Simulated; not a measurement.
# TaGe3: a trial structure relaxed

Where does TaGe3 go from the start given, BiF3 (D0_3) type (Fm-3m, No. 225)?

Computed with an electronic-structure code (DFT PBE, scalar-relativistic, plane waves, PAW, unless a step's input says otherwise).

## (1) The starting structure

It takes space group Fm-3m (No. 225, cubic). The conventional cell has a = 6.836 Å, b = 6.836 Å, c = 6.836 Å, α = 90.00°, β = 90.00°, γ = 90.00°. Ta (site symmetry m-3m) is surrounded by 8 Ge at 2.96 Å. Ge (site symmetry m-3m) is surrounded by 8 Ge at 2.96 Å. Ge (site symmetry -43m) has 4 Ta at 2.96 Å and 4 Ge at 2.96 Å as nearest neighbours.

As a file:

```cif
data_structure
_symmetry_space_group_name_H-M 'Fm-3m'
_symmetry_Int_Tables_number 225
_cell_length_a 6.8359
_cell_length_b 6.8359
_cell_length_c 6.8359
_cell_angle_alpha 90.000
_cell_angle_beta 90.000
_cell_angle_gamma 90.000
_cell_volume 319.44
loop_
_atom_site_label
_atom_site_type_symbol
_atom_site_symmetry_multiplicity
_atom_site_Wyckoff_symbol
_atom_site_fract_x
_atom_site_fract_y
_atom_site_fract_z
_atom_site_occupancy
Ta1 Ta 4 a 0.00000 0.00000 0.00000 1
Ge1 Ge 4 b 0.50000 0.00000 0.00000 1
Ge2 Ge 8 c 0.25000 0.75000 0.75000 1
```

## (2) A first look at the start

Input file input.yaml:

```yaml
crystal:
  lattice:
    - [0.0, 3.4179422772, 3.4179422772]
    - [3.4179422772, 0.0, 3.4179422772]
    - [3.4179422772, 3.4179422772, 0.0]
  atoms:
    - { symbol: Ta, position: [0.0, 0.0, 0.0] }
    - { symbol: Ge, position: [0.5, 0.5, 0.5] }
    - { symbol: Ge, position: [0.25, 0.25, 0.25] }
    - { symbol: Ge, position: [0.75, 0.75, 0.75] }
basis:
  ecutwfc: 420
kpoints:
  mp_grid: { grid: [4, 4, 4] }
hamiltonian:
  xc: pbe
scf:
  occupations: { method: gaussian, width: 0.1 }
  lower_state_search: "off"
output:
  forces: true
  stress: true
  eigenvalues: true
```

The run is started by

```sh
dft run input.yaml --threads 1 --pin off --max-ram 2560MiB --backend cpu --events-out ev --progress --plain --runs-dir out
```

Standard output, cut to the lines that bear on the results:

```text
[...]
SCF converged after 6 iterations
Free energy (F): -22815.133071 eV
[...]
E sigma→0 (E₀):  -22815.125554 eV
Entropy (-TS):   -0.015034 eV (-3.759 meV/atom)
Fermi energy:    12.019166 eV
[...]
--- Forces (eV/Å), atoms counted from 1 ---
  atom   1  Ta    -0.00000000     0.00000000    -0.00000000
  atom   2  Ge     0.00000000    -0.00000000     0.00000000
  atom   3  Ge    -0.00000000     0.00000000     0.00000000
  atom   4  Ge    -0.00000000     0.00000000     0.00000000
[...]
--- Stress (GPa, compression-positive) ---
       -7.337946      -0.000000       0.000000
        0.000000      -7.337946       0.000000
        0.000000       0.000000      -7.337946
  P = ⅓ Tr σ = -7.3379 GPa (-73.379 kbar)
--- Band table (eV; the first three rows and the last of 8) ---
[...]
```

Run time: 3.1 s. Hardware: 1 thread of Arm Neoverse V1, shared host; peak memory 0.33 GiB.

The probe gives pressure -7.3 GPa, largest force 0.00 eV/Å, gap on this mesh none (metal). With stress or forces this large, a rough relaxation on a coarse mesh goes ahead of the careful one.

## (3) Coarse relaxation

input.yaml: that of step 2 with these lines changed.

```diff
@@ -23 +23,6 @@
   eigenvalues: true
+relax:
+  adjacent_minimum: "off"
+  f_tol: 0.04
+  max_steps: 70
+  cell: { stress_tol: 0.4 }
```

The run is started by

```sh
dft run input.yaml --threads 1 --pin off --max-ram 2560MiB --backend cpu --events-out ev --progress --plain --runs-dir out
```

Standard output:

```text
Warning: RAYON_NUM_THREADS=1 ignored (pool sized by the plan → 1); use --threads N
Engine: dft, aarch64-unknown-linux-gnu
Pseudopotentials: kind: paw
Pseudopotential: Ta, paw, valence charge 13, recommended cutoff 420 eV (normal), Ta.paw
Pseudopotential: Ge, paw, valence charge 14, recommended cutoff 420 eV (normal), Ge.paw
Functional definition: PBE
  parameter kappa = 0.804
  parameter beta = 0.06672455060314922
  exchange = pbe_x(kappa = kappa, mu = beta*pi^2/3)
  correlation = pbe_c(beta = beta)
Crystal: 4 atoms, lattice volume = 79.859 Å³
Basis set: ecut = 420 eV, 1471 PW (Γ), exchange–correlation on 72×72×72 points (8 copies of the dense FFT grid, shifted against one another)
Bands: 33, of which v1, the nominal top of the filled ones, is band 28 counted from 1 (27 counted from 0)
Symmetry: 48 space group operations
Space group: Fm-3m (ITA 225), of the structure as read, at distance tolerance 4.3e-5 Å
k-points: 8 of 64
Non-local potential: Ta, projectors of the file, l = 0: 3, l = 1: 2, l = 2: 2, l = 3: 1
Non-local potential: Ge, projectors of the file, l = 0: 2, l = 1: 2, l = 2: 3, l = 3: 1
PAW form: soft (Blöchl's): semilocal exchange-correlation on the pseudo side does not see the compensation charge
PAW one-centre angular grid: Ta, 590 points (default); XC on 64 Gauss nodes
PAW one-centre angular grid: Ge, 590 points (default); XC on 64 Gauss nodes
Initial density: superposition of atomic densities (neutral atoms: chi_scale 0, normalization atom), corrected by the library's trained network
Initial wavefunctions: pseudopotential atomic-orbital guess
Functional: x = pbe(κ = 0.804, μ = 0.2195149727645171), c = pbe(β = 0.06672455060314922)
SCF iter   1: F=—  HF=-22815.136763 eV  |F-HF|=—  |Δ(HF+E_count)|=         —  Δρ=3.93e-3  dr2=2.67e-2  ethr=1.77e-3  ⟨swp⟩=5.4  Hψ=1101  notcnv=0
preconditioner: auto → none  [insulator: Δε(μ)=0.133 eV  Ē_g=19.086 eV  σ=0.100 eV  W_gap=0.60  n_scr=14 (ndim 8)  ℏωp=28.5 eV  f_vac=0.000  D(μ)=3.40/eV (n_scr^D=26)  ε∞_Penn≈3.2]
SCF iter   2: F=—  HF=-22815.133048 eV  |F-HF|=—  |Δ(HF+E_count)|=   3.72e-3  Δρ=1.64e-3  dr2=2.47e-3  ethr=4.85e-5  ⟨swp⟩=1.1  Hψ=329  notcnv=0
SCF iter   3: F=—  HF=-22815.133070 eV  |F-HF|=—  |Δ(HF+E_count)|=   2.19e-5  Δρ=3.46e-4  dr2=8.01e-5  ethr=4.50e-6  ⟨swp⟩=2.0  Hψ=453  notcnv=0
SCF iter   4: F=—  HF=-22815.133061 eV  |F-HF|=—  |Δ(HF+E_count)|=   9.28e-6  Δρ=1.46e-4  dr2=7.30e-6  ethr=1.46e-7  ⟨swp⟩=2.0  Hψ=453  notcnv=0
iter 5 did not close the SCF: its close was put off for the readings that it lacked (scf_convergence_deferred on its scf_iter line)
SCF iter   5: F=-22815.133071 eV  HF=-22815.133071 eV  |F-HF|=2.10e-8  |Δ(HF+E_count)|=   1.07e-5  Δρ=1.34e-5  dr2=7.87e-8  ethr=1.33e-8  ⟨swp⟩=2.0  Hψ=333  notcnv=0
SCF iter   6: F=-22815.133071 eV  HF=-22815.133071 eV  |F-HF|=6.02e-9  |Δ(HF+E_count)|=   9.80e-9  Δρ=2.04e-6  dr2=5.71e-9  ethr=1.43e-10  ⟨swp⟩=3.2  Hψ=1052  notcnv=0
SCF 1 converged in 6 iterations: F = -22815.133071 eV  dr2 = 5.71e-9
relax step   1: F+E_penalty+E_count = -22815.13307134 eV  Δ(F+E_penalty+E_count) = +0.000e0 eV  max|allowed force component| = 6.476e-17 eV/Å  Δτ_max = 0.0000 Å  P = -7.338 GPa  Ω = 79.859 Å³  (6 SCF iters, dr2 threshold 1.00e-7 eV, accepted)
Crystal: 4 atoms, lattice volume = 68.740 Å³
Basis set: ecut = 420 eV, 1363 PW (Γ), exchange–correlation on 72×72×72 points (8 copies of the dense FFT grid, shifted against one another)
Initial density: handed on by an earlier stage of this run
Initial wavefunctions: those handed on with the density
iter 1 solved again at ethr=4.82e-4 eV; its pass at ethr=3.10e-3 eV (dr2=2.65e-1 eV) is discarded
SCF iter   1: F=—  HF=-22815.238200 eV  |F-HF|=—  |Δ(HF+E_count)|=         —  Δρ=1.19e-2  dr2=2.60e-1  ethr=4.82e-4  ⟨swp⟩=1.0  Hψ=1217  notcnv=0
preconditioner: auto → none  [insulator: Δε(μ)=0.288 eV  Ē_g=19.382 eV  σ=0.100 eV  W_gap=0.61  n_scr=14 (ndim 8)  ℏωp=30.7 eV  f_vac=0.000  D(μ)=7.03/eV (n_scr^D=88)  ε∞_Penn≈3.5]
SCF iter   2: F=—  HF=-22815.200190 eV  |F-HF|=—  |Δ(HF+E_count)|=   3.80e-2  Δρ=3.83e-3  dr2=2.15e-2  ethr=4.72e-4  ⟨swp⟩=2.0  Hψ=321  notcnv=0
SCF iter   3: F=—  HF=-22815.197104 eV  |F-HF|=—  |Δ(HF+E_count)|=   3.09e-3  Δρ=1.04e-3  dr2=8.06e-4  ethr=3.90e-5  ⟨swp⟩=2.0  Hψ=454  notcnv=0
SCF iter   4: F=—  HF=-22815.196982 eV  |F-HF|=—  |Δ(HF+E_count)|=   1.22e-4  Δρ=3.43e-4  dr2=4.82e-5  ethr=1.47e-6  ⟨swp⟩=2.0  Hψ=456  notcnv=0
SCF iter   5: F=—  HF=-22815.197015 eV  |F-HF|=—  |Δ(HF+E_count)|=   3.31e-5  Δρ=3.81e-5  dr2=1.48e-6  ethr=8.77e-8  ⟨swp⟩=2.2  Hψ=376  notcnv=0
SCF iter   6: F=-22815.197015 eV  HF=-22815.197015 eV  |F-HF|=8.57e-8  |Δ(HF+E_count)|=   1.93e-8  Δρ=7.05e-6  dr2=7.61e-8  ethr=7.27e-10  ⟨swp⟩=5.4  Hψ=984  notcnv=0
SCF 2 converged in 6 iterations: F = -22815.197015 eV  dr2 = 7.61e-8
relax step   2: F+E_penalty+E_count = -22815.19701461 eV  Δ(F+E_penalty+E_count) = -6.394e-2 eV  max|allowed force component| = 1.804e-16 eV/Å  Δτ_max = 0.0000 Å  P = +7.269 GPa  Ω = 68.740 Å³  energy of the carried Pulay correction = +2.630e-3 eV  (6 SCF iters, dr2 threshold 4.00e-7 eV, accepted)
Crystal: 4 atoms, lattice volume = 73.857 Å³
Basis set: ecut = 420 eV, 1459 PW (Γ), exchange–correlation on 72×72×72 points (8 copies of the dense FFT grid, shifted against one another)
iter 1 solved again at ethr=1.25e-4 eV; its pass at ethr=3.10e-3 eV (dr2=6.88e-2 eV) is discarded
SCF iter   1: F=—  HF=-22815.307525 eV  |F-HF|=—  |Δ(HF+E_count)|=         —  Δρ=5.76e-3  dr2=6.83e-2  ethr=1.25e-4  ⟨swp⟩=1.0  Hψ=1366  notcnv=0
preconditioner: auto → none  [insulator: Δε(μ)=0.194 eV  Ē_g=19.363 eV  σ=0.100 eV  W_gap=0.82  n_scr=14 (ndim 8)  ℏωp=29.6 eV  f_vac=0.000  D(μ)=2.37/eV (n_scr^D=14)  ε∞_Penn≈3.3]
SCF iter   2: F=—  HF=-22815.295101 eV  |F-HF|=—  |Δ(HF+E_count)|=   1.24e-2  Δρ=1.77e-3  dr2=4.86e-3  ethr=1.24e-4  ⟨swp⟩=2.0  Hψ=294  notcnv=0
SCF iter   3: F=—  HF=-22815.294240 eV  |F-HF|=—  |Δ(HF+E_count)|=   8.62e-4  Δρ=3.58e-4  dr2=7.35e-5  ethr=8.84e-6  ⟨swp⟩=2.5  Hψ=401  notcnv=0
SCF iter   4: F=—  HF=-22815.294242 eV  |F-HF|=—  |Δ(HF+E_count)|=   2.33e-6  Δρ=1.48e-4  dr2=7.56e-6  ethr=1.34e-7  ⟨swp⟩=2.0  Hψ=456  notcnv=0
iter 5 did not close the SCF: its close was put off for the readings that it lacked (scf_convergence_deferred on its scf_iter line)
SCF iter   5: F=-22815.294252 eV  HF=-22815.294252 eV  |F-HF|=4.42e-9  |Δ(HF+E_count)|=   9.98e-6  Δρ=1.98e-5  dr2=1.29e-7  ethr=1.37e-8  ⟨swp⟩=2.0  Hψ=488  notcnv=0
SCF iter   6: F=-22815.294252 eV  HF=-22815.294252 eV  |F-HF|=2.15e-8  |Δ(HF+E_count)|=   8.26e-8  Δρ=5.06e-6  dr2=1.02e-8  ethr=2.35e-10  ⟨swp⟩=2.5  Hψ=1033  notcnv=0
SCF 3 converged in 6 iterations: F = -22815.294252 eV  dr2 = 1.02e-8
relax step   3: F+E_penalty+E_count = -22815.29425212 eV  Δ(F+E_penalty+E_count) = -9.724e-2 eV  max|allowed force component| = 2.082e-16 eV/Å  Δτ_max = 0.0000 Å  P = -0.724 GPa  Ω = 73.857 Å³  energy of the carried Pulay correction = +1.372e-3 eV  (6 SCF iters, dr2 threshold 4.00e-7 eV, accepted)
Crystal: 4 atoms, lattice volume = 73.339 Å³
iter 1 solved again at ethr=8.45e-7 eV; its pass at ethr=3.10e-3 eV (dr2=4.65e-4 eV) is discarded
SCF iter   1: F=—  HF=-22815.295657 eV  |F-HF|=—  |Δ(HF+E_count)|=         —  Δρ=4.60e-4  dr2=4.24e-4  ethr=8.45e-7  ⟨swp⟩=2.0  Hψ=1138  notcnv=0
preconditioner: auto → none  [insulator: Δε(μ)=0.200 eV  Ē_g=19.258 eV  σ=0.100 eV  W_gap=0.84  n_scr=14 (ndim 8)  ℏωp=29.7 eV  f_vac=0.000  D(μ)=2.34/eV (n_scr^D=14)  ε∞_Penn≈3.4]
SCF iter   2: F=—  HF=-22815.295581 eV  |F-HF|=—  |Δ(HF+E_count)|=   7.59e-5  Δρ=1.41e-4  dr2=3.03e-5  ethr=7.70e-7  ⟨swp⟩=2.0  Hψ=293  notcnv=0
SCF iter   3: F=—  HF=-22815.295578 eV  |F-HF|=—  |Δ(HF+E_count)|=   2.76e-6  Δρ=2.77e-5  dr2=3.52e-7  ethr=5.51e-8  ⟨swp⟩=2.4  Hψ=376  notcnv=0
iter 4 did not close the SCF: its close was put off for the readings that it lacked (scf_convergence_deferred on its scf_iter line)
SCF iter   4: F=-22815.295578 eV  HF=-22815.295578 eV  |F-HF|=5.71e-8  |Δ(HF+E_count)|=   5.55e-8  Δρ=1.15e-5  dr2=4.58e-8  ethr=6.41e-10  ⟨swp⟩=2.0  Hψ=458  notcnv=0
iter 5 did not close the SCF: its close was put off for the readings that it lacked (scf_convergence_deferred on its scf_iter line)
SCF iter   5: F=-22815.295578 eV  HF=-22815.295578 eV  |F-HF|=8.73e-11  |Δ(HF+E_count)|=   6.35e-8  Δρ=1.03e-6  dr2=4.75e-10  ethr=8.32e-11  ⟨swp⟩=2.0  Hψ=488  notcnv=0
SCF iter   6: F=-22815.295578 eV  HF=-22815.295578 eV  |F-HF|=3.64e-12  |Δ(HF+E_count)|=  2.55e-10  Δρ=2.12e-7  dr2=1.25e-11  ethr=1.00e-12  ⟨swp⟩=1.0  Hψ=793  notcnv=0
SCF 4 converged in 6 iterations: F = -22815.295578 eV  dr2 = 1.25e-11
relax step   4: F+E_penalty+E_count = -22815.29557812 eV  Δ(F+E_penalty+E_count) = -1.326e-3 eV  max|allowed force component| = 1.688e-16 eV/Å  Δτ_max = 0.0000 Å  P = -0.016 GPa  Ω = 73.339 Å³  energy of the carried Pulay correction = +1.496e-3 eV  (6 SCF iters, dr2 threshold 4.00e-7 eV, accepted)
Basis set: ecut = 420 eV, 1459 PW (Γ), exchange–correlation on 64×64×64 points (8 copies of the dense FFT grid, shifted against one another)
Initial wavefunctions: pseudopotential atomic-orbital guess (no wavefunctions were taken with the density)
iter 1 solved again at ethr=4.07e-9 eV; its pass at ethr=3.10e-3 eV (dr2=2.24e-6 eV) is discarded
SCF iter   1: F=—  HF=-22815.294255 eV  |F-HF|=—  |Δ(HF+E_count)|=         —  Δρ=6.78e-5  dr2=5.40e-7  ethr=4.07e-9  ⟨swp⟩=3.8  Hψ=1865  notcnv=0
preconditioner: auto → none  [insulator: Δε(μ)=0.203 eV  Ē_g=19.268 eV  σ=0.100 eV  W_gap=0.85  n_scr=14 (ndim 8)  ℏωp=29.7 eV  f_vac=0.000  D(μ)=2.31/eV (n_scr^D=14)  ε∞_Penn≈3.4]
SCF iter   2: F=—  HF=-22815.294267 eV  |F-HF|=—  |Δ(HF+E_count)|=   1.23e-5  Δρ=4.81e-5  dr2=5.73e-7  ethr=9.82e-10  ⟨swp⟩=2.0  Hψ=455  notcnv=0
SCF iter   3: F=—  HF=-22815.294268 eV  |F-HF|=—  |Δ(HF+E_count)|=   3.27e-7  Δρ=1.17e-5  dr2=3.03e-8  ethr=9.82e-10  ⟨swp⟩=2.9  Hψ=473  notcnv=0
iter 4 did not close the SCF: its close was put off for the readings that it lacked (scf_convergence_deferred on its scf_iter line)
SCF iter   4: F=-22815.294268 eV  HF=-22815.294268 eV  |F-HF|=2.18e-10  |Δ(HF+E_count)|=   2.38e-8  Δρ=1.95e-6  dr2=1.23e-9  ethr=5.51e-11  ⟨swp⟩=2.0  Hψ=456  notcnv=0
iter 5 did not close the SCF: its close was put off for the readings that it lacked (scf_convergence_deferred on its scf_iter line)
SCF iter   5: F=-22815.294268 eV  HF=-22815.294268 eV  |F-HF|=2.91e-11  |Δ(HF+E_count)|=  5.71e-10  Δρ=3.32e-7  dr2=4.11e-11  ethr=2.23e-12  ⟨swp⟩=3.0  Hψ=507  notcnv=0
SCF iter   6: F=-22815.294268 eV  HF=-22815.294268 eV  |F-HF|=1.46e-11  |Δ(HF+E_count)|=  3.64e-12  Δρ=1.09e-7  dr2=7.09e-12  ethr=1.00e-12  ⟨swp⟩=2.0  Hψ=752  notcnv=0
SCF 5 converged in 6 iterations: F = -22815.294268 eV  dr2 = 7.09e-12
relax step   5: F+E_penalty+E_count = -22815.29426765 eV  Δ(F+E_penalty+E_count) = +1.310e-3 eV  max|allowed force component| = 2.220e-16 eV/Å  Δτ_max = 0.0000 Å  P = -0.022 GPa  Ω = 73.339 Å³  stress off target by 2.24e-2 GPa  SCF on the basis re-selected at this cell (its energy is not comparable with the rows above)  (6 SCF iters)
basis re-selected at this cell: Δ(F+E_penalty+E_count) = +1.310e-3 eV, ΔP = -0.006 GPa vs the last step (what re-selecting the basis moved, of the pressure what is left beyond the Pulay correction that the steps carried, after the strain that the cell walked since its last selection, with what the two solves' SCF thresholds leave and, on support functions, any second-order correction that the steps lacked; it is no measure of the basis error at this ecutwfc). The dense FFT grid was sized anew with the basis: this SCF ran on 32×32×32 points, the steps before it on 36×36×36, so part of this shift can come from that change (see relax.cell in the input reference). This SCF's stress stands 2.24e-2 GPa from its target on what of the cell is left free (relax.cell.stress_tol is 4.00e-1 GPa) and its largest allowed force component is 2.22e-16 eV/Å (relax.f_tol is 4.00e-2 eV/Å): within both
SCF converged after 6 iterations
Free energy (F): -22815.294268 eV
Harris-Foulkes:  -22815.294268 eV  (|F-HF|=1.46e-11)
Internal energy: -22815.282703 eV  (E = F + TS)
E sigma→0 (E₀):  -22815.288485 eV
Entropy (-TS):   -0.011565 eV (-2.891 meV/atom)
Fermi energy:    13.375714 eV
--- Per-component energies (eV) ---
  E_band       = -419.204702
  E_kinetic    = 696.401967
  E_local      = -6883.180571  (includes V_loc(G=0)·N_el)
  E_nonlocal   = 1261.770611
  E_hartree    = 2968.696164
  E_xc         = -445.162847
  E_vxc        = -397.612420  (∫ρ·V_xc dr)
  E_paw        = -14446.471722  (= ΣΔE_a)
  E_vpaw       = -1033.977529  (= ΣTr[D̂ρ^β])
  E_aug_tail   = 0.000901  (compensation charges beyond the density's cutoff)
  E_ewald      = -5967.337206
  E_smearing   = -0.011565  (= −TS)
  E_closure    = -0.000000  (closes the sum)
  Σ components = -22815.294268   (vs F -22815.294268, Δ=0.00e0)
--- Forces (eV/Å), atoms counted from 1 ---
  atom   1  Ta     0.00000000    -0.00000000     0.00000000
  atom   2  Ge     0.00000000    -0.00000000    -0.00000000
  atom   3  Ge     0.00000000     0.00000000     0.00000000
  atom   4  Ge    -0.00000000    -0.00000000    -0.00000000
  max |Σ_I F_I| component: 1.48e-16 eV/Å
--- Stress (GPa, compression-positive) ---
       -0.022356      -0.000000      -0.000000
       -0.000000      -0.022356      -0.000000
       -0.000000      -0.000000      -0.022356
  P = ⅓ Tr σ = -0.0224 GPa (-0.224 kbar)
--- Band table (eV; the first three rows and the last of 8) ---
  k-point 0: bands = ["-55.0343", "-21.5056", "-21.5056", "-21.5056", "-11.3088", "-11.3088", "-11.3088", "-11.3012", "-11.3012", "-10.8741", "-10.8741", "-10.8716", "-10.8716", "-10.8716", "-10.8462", "-10.8462", "-10.8462", "-10.8200", "-10.8200", "0.7048", "7.8290", "9.5205", "9.7464", "9.7464", "9.7464", "12.0862", "12.0862", "12.0862", "12.9156", "12.9156", "15.8147", "15.8147", "15.8147"]
  k-point 1: bands = ["-55.0343", "-21.5092", "-21.5061", "-21.5061", "-11.3096", "-11.3096", "-11.3084", "-11.2996", "-11.2996", "-10.8691", "-10.8691", "-10.8689", "-10.8661", "-10.8661", "-10.8519", "-10.8484", "-10.8484", "-10.8282", "-10.8282", "1.3596", "5.8924", "8.1293", "9.6252", "9.6252", "11.4765", "11.4765", "11.6757", "13.0309", "14.4178", "14.4178", "15.1649", "15.1649", "15.3453"]
  k-point 2: bands = ["-55.0343", "-21.5128", "-21.5067", "-21.5067", "-11.3105", "-11.3105", "-11.3077", "-11.2979", "-11.2979", "-10.8643", "-10.8643", "-10.8639", "-10.8604", "-10.8513", "-10.8513", "-10.8493", "-10.8493", "-10.8468", "-10.8468", "2.8982", "3.5859", "7.7424", "9.3322", "9.3322", "10.8630", "12.3127", "12.3127", "12.9857", "12.9857", "16.1816", "16.1950", "16.6232", "16.6232"]
  k-point 7: bands = ["-55.0342", "-21.5104", "-21.5104", "-21.5081", "-11.3111", "-11.3092", "-11.3092", "-11.2989", "-11.2968", "-10.8696", "-10.8694", "-10.8646", "-10.8646", "-10.8569", "-10.8558", "-10.8558", "-10.8458", "-10.8333", "-10.8333", "4.1285", "4.4974", "4.4974", "7.4007", "10.9860", "10.9860", "12.6862", "12.9142", "13.2073", "14.4255", "15.6169", "15.6169", "16.7757", "16.9346"]
--- Relaxed structure (4 steps of the walk, 4 accepted, 1 SCFs on fresh bases) ---
  F+E_penalty+E_count = -22815.29426765 eV   max|allowed force component| = 2.220e-16 eV/Å   (the final SCF, on the basis selected at the relaxed cell)
  cell:  # Å, volume = 73.3388 Å³
    - [9.514014965115357e-34, 3.3222679118405556, 3.3222679118405556]
    - [3.3222679118405556, -3.8215289991029186e-35, 3.3222679118405556]
    - [3.3222679118405556, 3.3222679118405556, 7.244982109273412e-35]
  atoms:
    - { symbol: Ta, position: [-2.265461426715452e-34, 2.2922412314519473e-34, 2.1803530061830277e-34] }
    - { symbol: Ge, position: [0.5, 0.5, 0.5] }
    - { symbol: Ge, position: [0.25, 0.25, 0.25] }
    - { symbol: Ge, position: [0.7500000000000001, 0.7500000000000001, 0.7500000000000001] }
```

Wall time 10 s (1 thread of Arm Neoverse V1, shared host); peak memory 0.35 GiB.

Relaxation path:

| step | energy from step 1 (eV/cell) | largest force component (eV/Å) | pressure (GPa) | volume (Å³) |
| --- | --- | --- | --- | --- |
| 1 | 0.0000 | 0.0000 | -7.34 | 79.86 |
| 2 | -0.0639 | 0.0000 | 7.27 | 68.74 |
| 3 | -0.1612 | 0.0000 | -0.72 | 73.86 |
| 4 | -0.1625 | 0.0000 | -0.02 | 73.34 |
| 5 | -0.1612 | 0.0000 | -0.02 | 73.34 |

Step 1 is the start. Step 5 repeats the geometry before it on a plane-wave basis chosen anew for that cell, so its energy need not be comparable with the rows above.

Lengths and angles in the start's conventional setting:

|  | before | after | change |
| --- | --- | --- | --- |
| a (Å) | 6.836 | 6.645 | -2.8 % |
| b (Å) | 6.836 | 6.645 | -2.8 % |
| c (Å) | 6.836 | 6.645 | -2.8 % |
| volume (Å³/atom) | 19.96 | 18.33 | -8.2 % |
| shortest distance (Å) | 2.960 | 2.877 | -2.8 % |
| space group (0.01 Å) | Fm-3m | Fm-3m | same |

The run keeps the 48 symmetry operations of the start, so it could not have lowered the symmetry.

(Part 1 of 2 ends here.)
